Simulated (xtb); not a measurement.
# doublet C3H11GeN+: levels of theory compared

Aim: a comparison of 3 runs (GFN2-xTB, GFN0-xTB, GFN1-xTB) of doublet C3H11GeN+. 

Program for the calculation: xtb 6.7.1.

14 further runs of the same task are left out: 14 set aside as unsound or not needed.

## Step 1: The molecule

C3H11GeN+ has 16 atoms, charge +1, and is taken as a doublet. SMILES of the parent species: `[H][Ge]([H])([H])[NH]C(C)C`. The shape comes from GFN2-xTB, which is rough for such elements, and wasn't checked as a minimum. This is one conformer, not always the lowest. That shape belongs to the parent species and isn't relaxed for this state.

Bond lengths: Ge1–N5 1.811 Å, N5–C6 1.454 Å, C6–C7 1.530 Å, C6–C8 1.521 Å, Ge1–H2 1.510 Å, Ge1–H3 1.495 Å, Ge1–H4 1.493 Å, N5–H9 1.012 Å, C6–H10 1.100 Å, C7–H11 1.089 Å, C7–H12 1.087 Å, C7–H13 1.089 Å, C8–H14 1.090 Å, C8–H15 1.087 Å, C8–H16 1.088 Å. Some angles: Ge1–N5–C6 125.2°, N5–C6–C7 112.3°, N5–C6–C8 109.5°, C7–C6–C8 110.5°, Ge1–N5–H9 112.9°, C6–N5–H9 109.8°, H2–Ge1–N5 116.7°, H3–Ge1–N5 108.6°, H4–Ge1–N5 104.3°, N5–C6–H10 107.2°.

## Step 2: Energy and forces at GFN2-xTB (run 1)

The input, .CHRG:

```
1
```

The input, .UHF:

```
1
```

The input, start.xyz:

```xyz
16
GeH3(NHiPr)
Ge    -0.14369     1.92499     0.81500
H      0.98906     1.66136     1.77828
H      0.40490     2.67582    -0.35514
H     -1.18393     2.73841     1.51072
N     -1.04382     0.47740     0.20343
C     -0.43560    -0.68777    -0.41894
C      0.22613    -1.61417     0.60345
C      0.57436    -0.23691    -1.46281
H     -1.78841     0.18541     0.82347
H     -1.23933    -1.24433    -0.92410
H      1.03737    -1.08634     1.10368
H      0.63048    -2.49736     0.11461
H     -0.49579    -1.93194     1.35389
H      1.40780     0.26732    -0.97301
H      0.95612    -1.08995    -2.01763
H      0.10434     0.45807    -2.15491
```

Launch:

```
$ xtb --json --grad --gfn 2 -- start.xyz > start.out
```

The program printed:

```text
* xtb version 6.7.1
[...]
          :  # basis functions                  37          :
[...]
          :  # electrons                        31          :
[...]
          :  Hamiltonian                  GFN2-xTB          :
[...]
          :  net charge                          1          :
          :  unpaired electrons                  1          :
[...]
   *** convergence criteria satisfied after 16 iterations ***
[...]
         ::                     SUMMARY                     ::
         :::::::::::::::::::::::::::::::::::::::::::::::::::::
         :: total energy             -16.393928087478 Eh    ::
         :: gradient norm              0.061086784687 Eh/a0 ::
         :: HOMO-LUMO gap              7.463189073246 eV    ::
         ::.................................................::
         :: SCC energy               -16.595965146085 Eh    ::
         :: -> isotropic ES            0.084535853417 Eh    ::
         :: -> anisotropic ES         -0.007450684843 Eh    ::
         :: -> anisotropic XC          0.010761511323 Eh    ::
         :: -> dispersion             -0.008250303768 Eh    ::
         :: repulsion energy           0.202037058607 Eh    ::
         :: add. restraining           0.000000000000 Eh    ::
         :: total charge               1.000000000000 e     ::
         :::::::::::::::::::::::::::::::::::::::::::::::::::::
[...]
        16        1.0002           -0.5953836             -16.2012 (HOMO)
        17                         -0.3211165              -8.7380 (LUMO)
[...]
     #   Z          covCN         q      C6AA      α(0)
     1  32 Ge       3.672     0.133   169.274    23.366
     2   1 H        0.936     0.127     1.554     1.949
     3   1 H        0.939     0.088     1.895     2.152
     4   1 H        0.939     0.059     2.209     2.324
     5   7 N        2.606    -0.139    24.035     7.281
     6   6 C        3.804     0.056    19.645     6.310
     7   6 C        3.754    -0.113    22.724     6.797
     8   6 C        3.757    -0.137    23.184     6.865
     9   1 H        0.862     0.220     1.008     1.572
    10   1 H        0.923     0.126     1.565     1.956
    11   1 H        0.925     0.092     1.863     2.134
    12   1 H        0.925     0.109     1.703     2.041
    13   1 H        0.925     0.083     1.945     2.181
    14   1 H        0.924     0.098     1.804     2.100
[...]
          | TOTAL ENERGY              -16.393928087478 Eh   |
          | GRADIENT NORM               0.061086784687 Eh/α |
          | HOMO-LUMO GAP               7.463189073246 eV   |
           -------------------------------------------------
[...]
```

Standard error:

```text
normal termination of xtb
```

Wall time 0.058 s (1 thread of Intel Xeon Platinum 8259CL at 2.50GHz (Skylake/Cascade Lake), shared host).

## Step 3: Energy and gradient at GFN0-xTB (run 2)

The input, xtb.inp:

```
$chrg 1
$spin 1
$end
```

The input, struc.xyz:

```xyz
16

Ge    -0.14369     1.92499     0.81500
H      0.98906     1.66136     1.77828
H      0.40490     2.67582    -0.35514
H     -1.18393     2.73841     1.51072
N     -1.04382     0.47740     0.20343
C     -0.43560    -0.68777    -0.41894
C      0.22613    -1.61417     0.60345
C      0.57436    -0.23691    -1.46281
H     -1.78841     0.18541     0.82347
H     -1.23933    -1.24433    -0.92410
H      1.03737    -1.08634     1.10368
H      0.63048    -2.49736     0.11461
H     -0.49579    -1.93194     1.35389
H      1.40780     0.26732    -0.97301
H      0.95612    -1.08995    -2.01763
H      0.10434     0.45807    -2.15491
```

Launch:

```
$ xtb struc.xyz --gfn 0 --grad --input xtb.inp --parallel 1 > xtb.out
```

The program printed:

```text
* xtb version 6.7.1
[...]
          :  # basis functions                  48          :
[...]
          :  # electrons                        31          :
[...]
 Zeroth order Hamiltonian       ...        0 min,  0.001 sec ( 10.157%)
[...]
         ::                     SUMMARY                     ::
         :::::::::::::::::::::::::::::::::::::::::::::::::::::
         :: total energy             -15.768259877828 Eh    ::
         :: gradient norm              0.071350806668 Eh/a0 ::
         :: HOMO-LUMO gap              6.889528286764 eV    ::
         ::.................................................::
         :: H0 energy                -17.157273347711 Eh    ::
         :: repulsion energy           0.227311084903 Eh    ::
         :: electrostat energy         1.178510798653 Eh    ::
         :: -> Gsolv                   0.000000000000 Eh    ::
         ::    -> Gsasa                0.000000000000 Eh    ::
         ::    -> Gshift               0.000000000000 Eh    ::
         :: dispersion energy         -0.004015387636 Eh    ::
         :: short-range corr.         -0.012793026037 Eh    ::
         :: add. restraining           0.000000000000 Eh    ::
         :: total charge               1.000000000000 e     ::
         :::::::::::::::::::::::::::::::::::::::::::::::::::::
[...]
        16        1.0000           -0.4325777             -11.7710 (HOMO)
        17                         -0.1793922              -4.8815 (LUMO)
[...]
     #   Z          covCN         q      C6AA      α(0)
     1  32 Ge       3.672     0.729   171.961    23.397
     2   1 H        0.936    -0.029     3.621     2.975
     3   1 H        0.939    -0.012     3.263     2.824
     4   1 H        0.939     0.005     2.974     2.696
     5   7 N        2.606    -0.989    50.087    10.595
     6   6 C        3.804     0.420    16.441     5.843
     7   6 C        3.754    -0.496    35.749     8.628
     8   6 C        3.757    -0.456    34.429     8.466
     9   1 H        0.862     0.419     0.445     1.045
    10   1 H        0.923     0.108     1.710     2.045
    11   1 H        0.925     0.214     1.031     1.588
    12   1 H        0.925     0.218     1.010     1.571
    13   1 H        0.925     0.227     0.972     1.542
    14   1 H        0.924     0.192     1.141     1.671
[...]
          | TOTAL ENERGY              -15.768259877828 Eh   |
          | GRADIENT NORM               0.071350806668 Eh/α |
          | HOMO-LUMO GAP               6.889528286764 eV   |
           -------------------------------------------------
[...]
```

Standard error:

```text
normal termination of xtb
```

Run time: 0.042 s. Hardware: 1 thread of Intel Xeon Platinum 8259CL at 2.50GHz (Skylake/Cascade Lake), shared host.

## Step 4: Energy and forces at GFN1-xTB (run 3)

The input, struc.tmol:

```
$coord
     -0.271534746847      3.637703892643      1.540126791570  ge
      1.869052520822      3.139515394408      3.360462172900  h
      0.765150107861      5.056566958796     -0.671117335900  h
     -2.237303450728      5.174844916936      2.854847050995  h
     -1.972533923407      0.902155251896      0.384426985533  n
     -0.823164699887     -1.299696936734     -0.791681862651  c
      0.427323768562     -3.050339218587      1.140355229905  c
      1.085383096940     -0.447695016185     -2.764310272364  c
     -3.379605098542      0.350374120767      1.556132771846  h
     -2.341994278032     -2.351442908656     -1.746295911767  h
      1.960345189903     -2.052885078226      2.085652929227  h
      1.191434527054     -4.719326434595      0.216581511143  h
     -0.936907315328     -3.650837489210      2.558481302870  h
      2.660356438248      0.505161587635     -1.838722416522  h
      1.806804942277     -2.059706989536     -3.812768120829  h
      0.197174023843      0.865626845907     -4.072189723217  h
$end
```

Launch:

```
$ xtb struc.tmol --json --gfn1 --grad --chrg 1 -u 1 > struc.out
```

The program printed:

```text
* xtb version 6.7.1
[...]
          :  # basis functions                  48          :
[...]
          :  # electrons                        31          :
[...]
          :  Hamiltonian                  GFN1-xTB          :
[...]
          :  net charge                          1          :
          :  unpaired electrons                  1          :
[...]
   *** convergence criteria satisfied after 12 iterations ***
[...]
         ::                     SUMMARY                     ::
         :::::::::::::::::::::::::::::::::::::::::::::::::::::
         :: total energy             -16.625348155298 Eh    ::
         :: gradient norm              0.068875241925 Eh/a0 ::
         :: HOMO-LUMO gap              5.405713114933 eV    ::
         ::.................................................::
         :: SCC energy               -16.820079390546 Eh    ::
         :: -> electrostatic           0.121235646947 Eh    ::
         :: repulsion energy           0.200721035543 Eh    ::
         :: dispersion energy         -0.005989800294 Eh    ::
         :: halogen bond corr.         0.000000000000 Eh    ::
         :: add. restraining           0.000000000000 Eh    ::
         :: total charge               1.000000000000 e     ::
         :::::::::::::::::::::::::::::::::::::::::::::::::::::
[...]
        16        1.0001           -0.6326215             -17.2145 (HOMO)
        17                         -0.4339652             -11.8088 (LUMO)
[...]
     #   Z sym  total        # sym  WBO       # sym  WBO       # sym  WBO
 ---------------------------------------------------------------------------
     1  32 ge   3.714 --     4 h    0.897     5 n    0.890     3 h    0.868
                             2 h    0.804
     2   1 h    0.986 --     1 ge   0.804
     3   1 h    0.996 --     1 ge   0.868
     4   1 h    0.994 --     1 ge   0.897
     5   7 n    3.191 --     6 c    1.060     9 h    0.909     1 ge   0.890
     6   6 c    3.933 --     5 n    1.060     8 c    1.016     7 c    0.907
                            10 h    0.904
     7   6 c    3.968 --    13 h    0.973    12 h    0.969    11 h    0.956
                             6 c    0.907
     8   6 c    3.991 --     6 c    1.016    15 h    0.977    16 h    0.950
                            14 h    0.945
     9   1 h    0.940 --     5 n    0.909
[...]
          | TOTAL ENERGY              -16.625348155298 Eh   |
          | GRADIENT NORM               0.068875241925 Eh/α |
          | HOMO-LUMO GAP               5.405713114933 eV   |
           -------------------------------------------------
[...]
```

Standard error:

```text
normal termination of xtb
```

It took 0.054 s on 1 thread of Intel Xeon Platinum 8259CL at 2.50GHz (Skylake/Cascade Lake), shared host.

## Step 5: Overview of the runs

```tsv
run	level	energy (Eh)	HOMO energy (eV)	LUMO energy (eV)	dispersion energy (kJ/mol)	wall time
1	GFN2-xTB	-16.393928	-16.20	-8.74	-21.66	0.058 s
2	GFN0-xTB	-15.768260	-11.77	-4.88	-10.54	0.042 s
3	GFN1-xTB	-16.625348	-17.21	-11.81	-15.73	0.054 s
```

## Step 6: Summary of results

| quantity | value |
| --- | --- |
| run 3: total energy | -16.62535 Eh |
| run 3: HOMO energy (partly filled) | -17.21 eV |
| run 3: LUMO energy | -11.81 eV |
| run 3: dispersion energy | -15.73 kJ/mol |
| run 3: largest force on an atom | 2.440 eV/Å |

Force-field and semi-empirical energies have zeros of their own, so their totals don't compare. All runs together took 0.15 s, the longest 0.058 s.
